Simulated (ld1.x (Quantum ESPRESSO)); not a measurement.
# A TM potential for europium, from input to tests, part 2 of 2

Task: generate the file, and judge it by its errors in other configurations, its logarithmic derivatives, its ghosts and its cutoff.

ld1.x (Quantum ESPRESSO) 7.5; LDA (PW92), scalar-relativistic. The steps go on from the part before.

## (3) Transferability test

File Eu.test.in:

```
 &input
   title='Eu', zed=63., rel=1, dft='PW', iswitch=2,
   config='[Xe] 4f6 5d1 6s2 6p0'
 /
 &test
   file_pseudo='Eu.UPF', nconf=10,
   configts(1)='4f6 5s2 5p6 5d1 6s2 6p0',
   configts(2)='4f7 5s2 5p6 5d0 6s2 6p0',
   configts(3)='4f7 5s2 5p6 5d0 6s1 6p0',
   configts(4)='4f7 5s2 5p6 5d0 6s0 6p0',
   configts(5)='4f7 5s2 5p6 5d0 6s0 6p1',
   configts(6)='4f7 5s2 5p6 5d0 6s1.5 6p0',
   configts(7)='4f7 5s2 5p6 5d0.5 6s1.5 6p0',
   configts(8)='4f7 5s2 5p6 5d0 6s1 6p1',
   configts(9)='4f6 5s2 5p6 5d1 6s2 6p0', lsdts(9)=1,
   configts(10)='4f7 5s2 5p6 5d0 6s2 6p0', lsdts(10)=1
 /
```

Launch:

```
$ ld1.x < Eu.test.in > Eu.test.out
```

Eu.test.out, the pseudopotential blocks, each with the warnings that came before it:

```text
     Warning: n=4, l=3 expected 0 nodes, found 1
     ---------------------- Testing the pseudopotential ----------------------

     Eu
     scalar relativistic calculation

     atomic number is 63.00   valence charge is 17.00
     dft =PW   lsd =0 sic =0 latt =0  beta=0.20 tr2=1.0E-14
     mesh =1261 r(mesh) = 100.16965 xmin = -7.00 dx = 0.01250

     n l     nl             e AE (Ry)        e PS (Ry)    De AE-PS (Ry)
     4 3     4F   1( 6.00)       -0.63008       -0.63008        0.00000
     1 0     5S   1( 2.00)       -3.55402       -3.55402        0.00000
     2 1     5P   1( 6.00)       -1.96473       -1.96473        0.00000
     3 2     5D   1( 1.00)       -0.20521       -0.20521        0.00000
     2 0     6S   1( 2.00)       -0.30887       -0.33371        0.02484  !
     3 1     6P   1( 0.00)       -0.10248       -0.10431        0.00184

     eps = 1.5E-15  iter = 22

     Etot =  -21673.108075 Ry,  -10836.554037 Ha, -294877.657488 eV
     Etotps =  -249.781121 Ry,    -124.890561 Ha,   -3398.445282 eV

     Ekin =     170.429438 Ry,      85.214719 Ha,    2318.810632 eV
     Encl =    -370.752514 Ry,    -185.376257 Ha,   -5044.344929 eV
     Ehrt =     170.364744 Ry,      85.182372 Ha,    2317.930423 eV
     Ecxc =     -89.271179 Ry,     -44.635589 Ha,   -1214.596261 eV
     (Ecc =     -59.426513 Ry,     -29.713257 Ha,    -808.538899 eV)
     Epseu=    -130.551610 Ry,     -65.275805 Ha,   -1776.245146 eV

     ---------------------- End of pseudopotential test ----------------------

     ---------------------- Testing the pseudopotential ----------------------

     Eu
     scalar relativistic calculation

     atomic number is 63.00   valence charge is 17.00
     dft =PW   lsd =0 sic =0 latt =0  beta=0.20 tr2=1.0E-14
     mesh =1261 r(mesh) = 100.16965 xmin = -7.00 dx = 0.01250

     n l     nl             e AE (Ry)        e PS (Ry)    De AE-PS (Ry)
     4 3     4F   1( 7.00)       -0.21445       -0.22660        0.01215  !
     1 0     5S   1( 2.00)       -3.29236       -3.29533        0.00297
     2 1     5P   1( 6.00)       -1.75480       -1.75985        0.00505  !
     3 2     5D   1( 0.00)       -0.12587       -0.13672        0.01086  !
     2 0     6S   1( 2.00)       -0.27670       -0.29713        0.02043  !
     3 1     6P   1( 0.00)       -0.09140       -0.09393        0.00253

     eps = 2.9E-15  iter = 16

     Etot =  -21673.361122 Ry,  -10836.680561 Ha, -294881.100369 eV
     Etotps =  -250.031985 Ry,    -125.015992 Ha,   -3401.858458 eV
     dEtot_ae =      -0.253047 Ry
     dEtot_ps =      -0.250864 Ry,   Delta E=      -0.002183 Ry

     Ekin =     182.826346 Ry,      91.413173 Ha,    2487.479159 eV
     Encl =    -375.127202 Ry,    -187.563601 Ha,   -5103.865598 eV
     Ehrt =     174.900138 Ry,      87.450069 Ha,    2379.637607 eV
     Ecxc =     -90.104095 Ry,     -45.052048 Ha,   -1225.928666 eV
     (Ecc =     -59.426513 Ry,     -29.713257 Ha,    -808.538899 eV)
     Epseu=    -142.527172 Ry,     -71.263586 Ha,   -1939.180960 eV

     ---------------------- End of pseudopotential test ----------------------

     ---------------------- Testing the pseudopotential ----------------------

     Eu
     scalar relativistic calculation

     atomic number is 63.00   valence charge is 17.00
     dft =PW   lsd =0 sic =0 latt =0  beta=0.20 tr2=1.0E-14
     mesh =1261 r(mesh) = 100.16965 xmin = -7.00 dx = 0.01250

     n l     nl             e AE (Ry)        e PS (Ry)    De AE-PS (Ry)
     4 3     4F   1( 7.00)       -0.67492       -0.71442        0.03950  !
     1 0     5S   1( 2.00)       -3.75757       -3.78499        0.02742  !
     2 1     5P   1( 6.00)       -2.21828       -2.24691        0.02862  !
     3 2     5D   1( 0.00)       -0.54173       -0.57937        0.03764  !
     2 0     6S   1( 1.00)       -0.64583       -0.70080        0.05497  !
     3 1     6P   1( 0.00)       -0.40275       -0.43755        0.03480  !

     eps = 6.5E-15  iter = 12

     Etot =  -21672.903842 Ry,  -10836.451921 Ha, -294874.878758 eV
     Etotps =  -249.537955 Ry,    -124.768977 Ha,   -3395.136834 eV
     dEtot_ae =       0.204233 Ry
     dEtot_ps =       0.243166 Ry,   Delta E=      -0.038934 Ry

     Ekin =     183.252076 Ry,      91.626038 Ha,    2493.271504 eV
     Encl =    -366.823409 Ry,    -183.411704 Ha,   -4990.886726 eV
     Ehrt =     166.917881 Ry,      83.458940 Ha,    2271.033464 eV
     Ecxc =     -89.713213 Ry,     -44.856607 Ha,   -1220.610451 eV
     (Ecc =     -59.426513 Ry,     -29.713257 Ha,    -808.538899 eV)
     Epseu=    -143.171289 Ry,     -71.585645 Ha,   -1947.944625 eV

     ---------------------- End of pseudopotential test ----------------------

     ---------------------- Testing the pseudopotential ----------------------

     Eu
     scalar relativistic calculation

     atomic number is 63.00   valence charge is 17.00
     dft =PW   lsd =0 sic =0 latt =0  beta=0.20 tr2=1.0E-14
     mesh =1261 r(mesh) = 100.16965 xmin = -7.00 dx = 0.01250

     n l     nl             e AE (Ry)        e PS (Ry)    De AE-PS (Ry)
     4 3     4F   1( 7.00)       -1.20862       -1.28157        0.07295  !
     1 0     5S   1( 2.00)       -4.29760       -4.35190        0.05431  !
     2 1     5P   1( 6.00)       -2.75379       -2.80814        0.05435  !
     3 2     5D   1( 0.00)       -1.01304       -1.08937        0.07633  !
     2 0     6S   1( 0.00)       -1.02694       -1.15432        0.12738  !
     3 1     6P   1( 0.00)       -0.71703       -0.83609        0.11906  !

     eps = 5.9E-15  iter = 11

     Etot =  -21672.063311 Ry,  -10836.031655 Ha, -294863.442746 eV
     Etotps =  -248.613867 Ry,    -124.306933 Ha,   -3382.563980 eV
     dEtot_ae =       1.044764 Ry
     dEtot_ps =       1.167254 Ry,   Delta E=      -0.122490 Ry

     Ekin =     183.789316 Ry,      91.894658 Ha,    2500.581032 eV
     Encl =    -357.183616 Ry,    -178.591808 Ha,   -4859.730674 eV
     Ehrt =     158.158302 Ry,      79.079151 Ha,    2151.853320 eV
     Ecxc =     -89.264192 Ry,     -44.632096 Ha,   -1214.501198 eV
     (Ecc =     -59.426513 Ry,     -29.713257 Ha,    -808.538899 eV)
     Epseu=    -144.113677 Ry,     -72.056838 Ha,   -1960.766459 eV

     ---------------------- End of pseudopotential test ----------------------

     BEWARE! Errors in PS-KS equations
     ---------------------- Testing the pseudopotential ----------------------

     Eu
     scalar relativistic calculation

     atomic number is 63.00   valence charge is 17.00
     dft =PW   lsd =0 sic =0 latt =0  beta=0.20 tr2=1.0E-14
     mesh =1261 r(mesh) = 100.16965 xmin = -7.00 dx = 0.01250

     n l     nl             e AE (Ry)        e PS (Ry)    De AE-PS (Ry)
     4 3     4F   1( 7.00)       -0.76592       -0.81439        0.04846  !
     1 0     5S   1( 2.00)       -3.85138       -3.88418        0.03280  !
     2 1     5P   1( 6.00)       -2.31002       -2.34327        0.03324  !
     3 2     5D   1( 0.00)       -0.61202       -0.65362        0.04160  !
     2 0     6S   1( 0.00)       -0.69721       -0.75564        0.05842  !
     3 1     6P   1( 1.00)       -0.45041       -0.47923        0.02883  !

     eps = 5.9E-15  iter = 13

     Etot =  -21672.659531 Ry,  -10836.329765 Ha, -294871.554732 eV
     Etotps =  -249.268207 Ry,    -124.634104 Ha,   -3391.466733 eV
     dEtot_ae =       0.448544 Ry
     dEtot_ps =       0.512914 Ry,   Delta E=      -0.064370 Ry

     Ekin =     183.802654 Ry,      91.901327 Ha,    2500.762504 eV
     Encl =    -365.177601 Ry,    -182.588800 Ha,   -4968.494375 eV
     Ehrt =     165.369887 Ry,      82.684944 Ha,    2249.971940 eV
     Ecxc =     -89.605962 Ry,     -44.802981 Ha,   -1219.151227 eV
     (Ecc =     -59.426513 Ry,     -29.713257 Ha,    -808.538899 eV)
     Epseu=    -143.657185 Ry,     -71.828593 Ha,   -1954.555575 eV

     ---------------------- End of pseudopotential test ----------------------

     ---------------------- Testing the pseudopotential ----------------------

     Eu
     scalar relativistic calculation

     atomic number is 63.00   valence charge is 17.00
     dft =PW   lsd =0 sic =0 latt =0  beta=0.20 tr2=1.0E-14
     mesh =1261 r(mesh) = 100.16965 xmin = -7.00 dx = 0.01250

     n l     nl             e AE (Ry)        e PS (Ry)    De AE-PS (Ry)
     4 3     4F   1( 7.00)       -0.43396       -0.45935        0.02538  !
     1 0     5S   1( 2.00)       -3.51410       -3.52917        0.01506  !
     2 1     5P   1( 6.00)       -1.97597       -1.99273        0.01676  !
     3 2     5D   1( 0.00)       -0.32439       -0.34816        0.02378  !
     2 0     6S   1( 1.50)       -0.45553       -0.49157        0.03604  !
     3 1     6P   1( 0.00)       -0.24072       -0.25727        0.01655  !

     eps = 1.9E-15  iter = 13

     Etot =  -21673.178696 Ry,  -10836.589348 Ha, -294878.618338 eV
     Etotps =  -249.835491 Ry,    -124.917745 Ha,   -3399.185015 eV
     dEtot_ae =      -0.070621 Ry
     dEtot_ps =      -0.054369 Ry,   Delta E=      -0.016252 Ry

     Ekin =     183.024213 Ry,      91.512107 Ha,    2490.171277 eV
     Encl =    -371.164543 Ry,    -185.582272 Ha,   -5049.950873 eV
     Ehrt =     171.034314 Ry,      85.517157 Ha,    2327.040384 eV
     Ecxc =     -89.917857 Ry,     -44.958929 Ha,   -1223.394771 eV
     (Ecc =     -59.426513 Ry,     -29.713257 Ha,    -808.538899 eV)
     Epseu=    -142.811617 Ry,     -71.405808 Ha,   -1943.051033 eV

     ---------------------- End of pseudopotential test ----------------------

     ---------------------- Testing the pseudopotential ----------------------

     Eu
     scalar relativistic calculation

     atomic number is 63.00   valence charge is 17.00
     dft =PW   lsd =0 sic =0 latt =0  beta=0.20 tr2=1.0E-14
     mesh =1261 r(mesh) = 100.16965 xmin = -7.00 dx = 0.01250

     n l     nl             e AE (Ry)        e PS (Ry)    De AE-PS (Ry)
     4 3     4F   1( 7.00)       -0.17312       -0.19123        0.01811  !
     1 0     5S   1( 2.00)       -3.24764       -3.25416        0.00651  !
     2 1     5P   1( 6.00)       -1.71266       -1.72046        0.00780  !
     3 2     5D   1( 0.50)       -0.10318       -0.11536        0.01218  !
     2 0     6S   1( 1.50)       -0.26300       -0.28493        0.02193  !
     3 1     6P   1( 0.00)       -0.08574       -0.08938        0.00363

     eps = 8.7E-15  iter = 15

     Etot =  -21673.283385 Ry,  -10836.641692 Ha, -294880.042703 eV
     Etotps =  -249.949384 Ry,    -124.974692 Ha,   -3400.734610 eV
     dEtot_ae =      -0.175310 Ry
     dEtot_ps =      -0.168263 Ry,   Delta E=      -0.007048 Ry

     Ekin =     183.047748 Ry,      91.523874 Ha,    2490.491481 eV
     Encl =    -375.961108 Ry,    -187.980554 Ha,   -5115.211464 eV
     Ehrt =     175.517491 Ry,      87.758746 Ha,    2388.037125 eV
     Ecxc =     -90.123466 Ry,     -45.061733 Ha,   -1226.192223 eV
     (Ecc =     -59.426513 Ry,     -29.713257 Ha,    -808.538899 eV)
     Epseu=    -142.430048 Ry,     -71.215024 Ha,   -1937.859529 eV

     ---------------------- End of pseudopotential test ----------------------

     ---------------------- Testing the pseudopotential ----------------------

     Eu
     scalar relativistic calculation

     atomic number is 63.00   valence charge is 17.00
     dft =PW   lsd =0 sic =0 latt =0  beta=0.20 tr2=1.0E-14
     mesh =1261 r(mesh) = 100.16965 xmin = -7.00 dx = 0.01250

     n l     nl             e AE (Ry)        e PS (Ry)    De AE-PS (Ry)
     4 3     4F   1( 7.00)       -0.31229       -0.33227        0.01998  !
     1 0     5S   1( 2.00)       -3.39328       -3.40163        0.00834  !
     2 1     5P   1( 6.00)       -1.85447       -1.86431        0.00984  !
     3 2     5D   1( 0.00)       -0.20054       -0.21615        0.01561  !
     2 0     6S   1( 1.00)       -0.33311       -0.35878        0.02567  !
     3 1     6P   1( 1.00)       -0.13549       -0.13707        0.00158

     eps = 7.0E-15  iter = 15

     Etot =  -21673.170110 Ry,  -10836.585055 Ha, -294878.501523 eV
     Etotps =  -249.819734 Ry,    -124.909867 Ha,   -3398.970633 eV
     dEtot_ae =      -0.062035 Ry
     dEtot_ps =      -0.038613 Ry,   Delta E=      -0.023423 Ry

     Ekin =     183.295272 Ry,      91.647636 Ha,    2493.859228 eV
     Encl =    -373.351328 Ry,    -186.675664 Ha,   -5079.703592 eV
     Ehrt =     173.185096 Ry,      86.592548 Ha,    2356.303268 eV
     Ecxc =     -89.990325 Ry,     -44.995163 Ha,   -1224.380747 eV
     (Ecc =     -59.426513 Ry,     -29.713257 Ha,    -808.538899 eV)
     Epseu=    -142.958449 Ry,     -71.479225 Ha,   -1945.048788 eV

     ---------------------- End of pseudopotential test ----------------------

     ---------------------- Testing the pseudopotential ----------------------

     Eu
     scalar relativistic calculation

     atomic number is 63.00   valence charge is 17.00
     dft =PW   lsd =1 sic =0 latt =0  beta=0.20 tr2=1.0E-14
     mesh =1261 r(mesh) = 100.16965 xmin = -7.00 dx = 0.01250

     n l     nl             e AE (Ry)        e PS (Ry)    De AE-PS (Ry)
     4 3     4F   1( 6.00)       -0.73840       -0.76165        0.02325  !
     1 0     5S   1( 1.00)       -3.62730       -3.63910        0.01181  !
     2 1     5P   1( 3.00)       -2.02393       -2.03431        0.01038  !
     3 2     5D   1( 1.00)       -0.23386       -0.23304       -0.00082
     2 0     6S   1( 1.00)       -0.32364       -0.35049        0.02685  !
     3 1     6P   1( 0.00)       -0.10935       -0.11105        0.00169
     4 3     4F   2( 0.00)       -0.41514       -0.38044       -0.03470  !
     1 0     5S   2( 1.00)       -3.41934       -3.39991       -0.01944  !
     2 1     5P   2( 3.00)       -1.85739       -1.84260       -0.01478  !
     3 2     5D   2( 0.00)       -0.15834       -0.16199        0.00365
     2 0     6S   2( 1.00)       -0.28544       -0.30703        0.02159  !
     3 1     6P   2( 0.00)       -0.09218       -0.09448        0.00230

     eps = 3.4E-15  iter = 14

     Etot =  -21673.613179 Ry,  -10836.806589 Ha, -294884.529779 eV
     Etotps =  -250.371218 Ry,    -125.185609 Ha,   -3406.473964 eV
     dEtot_ae =      -0.505104 Ry
     dEtot_ps =      -0.590097 Ry,   Delta E=       0.084993 Ry

     Ekin =     172.278295 Ry,      86.139147 Ha,    2343.965610 eV
     Encl =    -371.076719 Ry,    -185.538359 Ha,   -5048.755964 eV
     Ehrt =     170.824177 Ry,      85.412088 Ha,    2324.181326 eV
     Ecxc =     -89.980576 Ry,     -44.990288 Ha,   -1224.248101 eV
     (Ecc =     -59.426513 Ry,     -29.713257 Ha,    -808.538899 eV)
     Epseu=    -132.416395 Ry,     -66.208198 Ha,   -1801.616835 eV

     ---------------------- End of pseudopotential test ----------------------

     ---------------------- Testing the pseudopotential ----------------------

     Eu
     scalar relativistic calculation

     atomic number is 63.00   valence charge is 17.00
     dft =PW   lsd =1 sic =0 latt =0  beta=0.20 tr2=1.0E-14
     mesh =1261 r(mesh) = 100.16965 xmin = -7.00 dx = 0.01250

     n l     nl             e AE (Ry)        e PS (Ry)    De AE-PS (Ry)
     4 3     4F   1( 7.00)       -0.31136       -0.34345        0.03209  !
     1 0     5S   1( 1.00)       -3.36427       -3.37572        0.01144  !
     2 1     5P   1( 3.00)       -1.81031       -1.82369        0.01338  !
     3 2     5D   1( 0.00)       -0.14329       -0.15478        0.01149  !
     2 0     6S   1( 1.00)       -0.28411       -0.30679        0.02269  !
     3 1     6P   1( 0.00)       -0.09467       -0.09793        0.00326
     4 3     4F   2( 0.00)        0.00120        0.00036        0.00084
     1 0     5S   2( 1.00)       -3.14547       -3.12805       -0.01742  !
     2 1     5P   2( 3.00)       -1.64568       -1.63537       -0.01031  !
     3 2     5D   2( 0.00)       -0.09816       -0.11052        0.01236  !
     2 0     6S   2( 1.00)       -0.26456       -0.28088        0.01632  !
     3 1     6P   2( 0.00)       -0.08719       -0.08889        0.00170

     eps = 8.8E-15  iter = 16

     Etot =  -21673.947593 Ry,  -10836.973796 Ha, -294889.079708 eV
     Etotps =  -250.725330 Ry,    -125.362665 Ha,   -3411.291893 eV
     dEtot_ae =      -0.839518 Ry
     dEtot_ps =      -0.944208 Ry,   Delta E=       0.104691 Ry

     Ekin =     185.861128 Ry,      92.930564 Ha,    2528.769475 eV
     Encl =    -375.534988 Ry,    -187.767494 Ha,   -5109.413802 eV
     Ehrt =     175.580834 Ry,      87.790417 Ha,    2388.898952 eV
     Ecxc =     -90.992962 Ry,     -45.496481 Ha,   -1238.022319 eV
     (Ecc =     -59.426513 Ry,     -29.713257 Ha,    -808.538899 eV)
     Epseu=    -145.639342 Ry,     -72.819671 Ha,   -1981.524199 eV

     ---------------------- End of pseudopotential test ----------------------
```

1 test gave no usable energy difference (4f7 5s2 5p6 5d0 6s0 6p1).

Energies count from the reference configuration 4f6 5s2 5p6 5d1 6s2 6p0; the error is all-electron less pseudo. Spin-polarised rows fill open shells by Hund's rule and count from the unpolarised reference.

```tsv
valence configuration	charge	ΔE all-electron (eV)	error AE − PS (meV)
4f7 5s2 5p6 5d0 6s2 6p0	0	-3.443	-30
4f7 5s2 5p6 5d0 6s1 6p0	+1	2.779	-530
4f7 5s2 5p6 5d0 6s0 6p0	+2	14.215	-1667
4f7 5s2 5p6 5d0 6s1.5 6p0	+0.5	-0.961	-221
4f7 5s2 5p6 5d0.5 6s1.5 6p0	0	-2.385	-96
4f7 5s2 5p6 5d0 6s1 6p1	0	-0.844	-319
4f6 5s2 5p6 5d1 6s2 6p0 (spin-polarised)	0	-6.872	+1156
4f7 5s2 5p6 5d0 6s2 6p0 (spin-polarised)	0	-11.422	+1424
```

## (4) Logarithmic derivatives

Taken from the files of the generation run. The phase is arctan(r·u′/u) with u = r·R, unwrapped, with energies in Ry. A pole is an energy at which the radial function vanishes at the test radius. The pseudo phase is shifted by a multiple of π to meet the all-electron one at the reference energy. Levels narrower than the energy grid can be missing from the poles. The last column is the largest difference on the grid between −1 and +1 Ry.

| channel | radius (bohr) | reference (Ry) | poles AE | poles PS | window around the reference with phases within 0.05 rad (Ry) | largest difference near zero (rad) |
| --- | --- | --- | --- | --- | --- | --- |
| s | 3.58 | -3.55 | -3.54, 0.93 | -3.54, 0.71, 4.66 | below -0.7 | 0.249 |
| p | 3.58 | -1.96 | -1.93, 1.83 | -1.93, 1.76 | below 0.1 | 0.069 |
| d | 3.58 | -0.21 | 0.13, 3.52 | 0.13, 3.57 | below 1.5 | 0.002 |
| f | 3.58 | -0.63 | -0.63, 2.21 | -0.63, 2.23 | below 3.3 | 0.003 |

Phases (rad) along the scan:

```
E (Ry)    s AE    s PS    p AE    p PS
 -6.00   1.450   1.450   1.452   1.452
 -5.48   1.443   1.443   1.446   1.446
 -4.96   1.435   1.435   1.438   1.438
 -4.44   1.425   1.425   1.430   1.430
 -3.92   1.411   1.411   1.419   1.419
 -3.40  -1.727  -1.727   1.405   1.405
 -2.88  -1.755  -1.755   1.384   1.384
 -2.36  -1.783  -1.783   1.343   1.343
 -1.84  -1.826  -1.827  -1.704  -1.704
 -1.32  -1.907  -1.911  -1.816  -1.816
 -0.80  -2.133  -2.160  -1.910  -1.911
 -0.28  -3.472  -3.721  -2.141  -2.149
  0.24  -4.486  -4.552  -3.288  -3.357
  0.76  -4.678  -4.724  -4.386  -4.407
  1.28  -4.771  -4.827  -4.611  -4.623
  1.80  -4.852  -4.961  -4.708  -4.718
  2.32  -4.973  -5.407  -4.775  -4.787
  2.84  -5.328  -7.262  -4.845  -4.865
  3.36  -6.979  -7.661  -4.957  -5.006
  3.88  -7.574  -7.772  -5.301  -5.571
  4.40  -7.715  -7.831  -7.007  -7.288
  4.92  -7.781  -7.876  -7.584  -7.635
```

## (5) Cutoff and ghost test in a Bessel basis

This step uses the generator's waves and projectors in a separate script. Basis: spherical Bessel functions vanishing at 20 bohr, q² up to the cutoff; potential fixed at the reference.

All-electron valence levels (Ry): 5p -1.9647, 6p -0.1025, 5d -0.2052, 4f -0.6301, 5s -3.5540, 6s -0.3089. The lowest levels of each channel (Ry) by cutoff; the last column sums, over occupied levels, occupation times the distance from the level at 400 Ry. A positive value at high cutoff is not a bound level.

```
cutoff (Ry)     p #1     p #2     d #1     f #1     s #1     s #2  Σ f·Δε (mRy)
          8  -1.8887  -0.0958  -0.1656   0.0977  -3.3255  -0.3138        5359.4
         21  -1.9636  -0.1036  -0.2052   0.0977  -3.5390  -0.3311        4408.6
         50  -1.9647  -0.1043  -0.2052   0.0977  -3.5533  -0.3335        4368.3
         90  -1.9647  -0.1043  -0.2052   0.0965  -3.5540  -0.3337        4359.7
        180  -1.9647  -0.1043  -0.2052  -0.6292  -3.5540  -0.3337           5.0
        260  -1.9647  -0.1043  -0.2052  -0.6299  -3.5540  -0.3337           1.0
        350  -1.9647  -0.1043  -0.2052  -0.6301  -3.5540  -0.3337           0.0
        400  -1.9647  -0.1043  -0.2052  -0.6301  -3.5540  -0.3337           0.0
```

The sum stays within 10 mRy from 180 Ry and within 1 mRy from 260 Ry. The sum leaves out empty levels, which can need more. Ghost test: no level below the all-electron spectrum of its channel (p, d, f, s tested).

## (6) Summary of results

This closing draws on all 2 parts.

| quantity | value |
| --- | --- |
| cutoffs for 10 and 1 mRy, occupied levels | 180 Ry and 260 Ry |
| bound ghosts | none found |
| largest miss of a reference level | 338 meV (6s) |
| largest test error (AE − PS), unpolarised tests | -1667 meV, for 4f7 5s2 5p6 5d0 6s0 6p0 (1 test unsolved) |
| largest phase difference near zero energy, channels read | 0.249 rad |

In words: Already in the reference configuration the 6s level is off by 338 meV; it has no partial wave or projector of its own. The worst unpolarised test, 4f7 5s2 5p6 5d0 6s0 6p0, is off by 1667 meV on 14.2 eV; by total energies transferability rates as poor. Of the tests 1 gave no usable energy difference, which is a warning in itself. The potential is very hard: the looser tolerance needs 180 Ry. The slowest occupied level is 4f: taken alone it needs 180 Ry to come within 1 mRy, against 50 Ry for 5s. The Bessel-basis test finds no level below the valence levels. Near zero energy the largest phase difference among the channels read is 0.25 rad, in the s channel. All of this concerns the isolated atom, not yet a solid.

Timing: the run behind this took 2.5 s on one thread of Arm Neoverse V2. The machine was shared, so the time is rough.
